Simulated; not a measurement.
Crystal: PtSe.

```xyz
2
Lattice="0.0000 2.7984 2.7984 2.7984 0.0000 2.7984 2.7984 2.7984 0.0000" Properties=species:S:1:pos:R:3 pbc="T T T"
Pt    2.7984    2.7984    2.7984
Se    0.0000    0.0000    0.0000
```

The cell comes from a database or a generator and needn't be the stable form of this composition.

```yaml
Program: an electronic-structure code
Task: relaxation of cell and atoms
Functional: HSE03
Potentials_or_basis: built-in PAW
Cutoff: "420 eV (not typed: the program's choice for these potentials)"
k_mesh: 4 × 4 × 4
Occupations: fermi-dirac, width 0.05 eV
Spin: no spin polarisation
```

At the start: volume 21.91 Å³/atom.

Where does the relaxation end?

It ends after 6 steps and the volume is 18.02 Å³/atom (-17.8 %); space group Fm-3m (No. 225, to 0.05 Å).

Step by step:
| step | energy change (eV) | largest force (eV/Å) | volume (Å³) |
| --- | --- | --- | --- |
| 1 | 0.0000 | 0.0000 | 43.83 |
| 2 | -0.4511 | 0.0000 | 37.73 |
| 3 | -0.4727 | 0.0000 | 35.15 |
| 4 | -0.4824 | 0.0000 | 36.07 |
| 5 | -0.4824 | 0.0000 | 36.04 |
| 6 | -0.4802 | 0.0000 | 36.04 |

Final structure:
```
Pt Se
1.0
     0.00000    2.62168    2.62168
     2.62168    0.00000    2.62168
     2.62168    2.62168    0.00000
Pt Se
1 1
Cartesian
  2.6217 2.6217 2.6217
  0.0000 0.0000 0.0000
```

Caveat: the k mesh is coarse (spacing up to 0.49 Å⁻¹), so the values aren't converged, least of all with exact exchange; the volume moved by over 15 %; the plane-wave basis is chosen anew once the cell has moved, so the energies of steps on either side of that aren't comparable; the PAW data sets come from PBE, with cores solved anew for the run's functional, which leaves a small shift of forces and pressure.

A run of the HSE03 cell relaxation behind this (2 atoms in its input) needed 52 s of wall time on 2 threads of Intel Xeon Platinum 8223CL (Skylake/Cascade Lake), with a peak memory of 0.8 GiB. The command was `dft run input.yaml --threads 2 --pin off --max-ram 5632MiB --backend cpu --events-out ev --progress --plain --runs-dir out`. The host was shared, and the program was a development build.
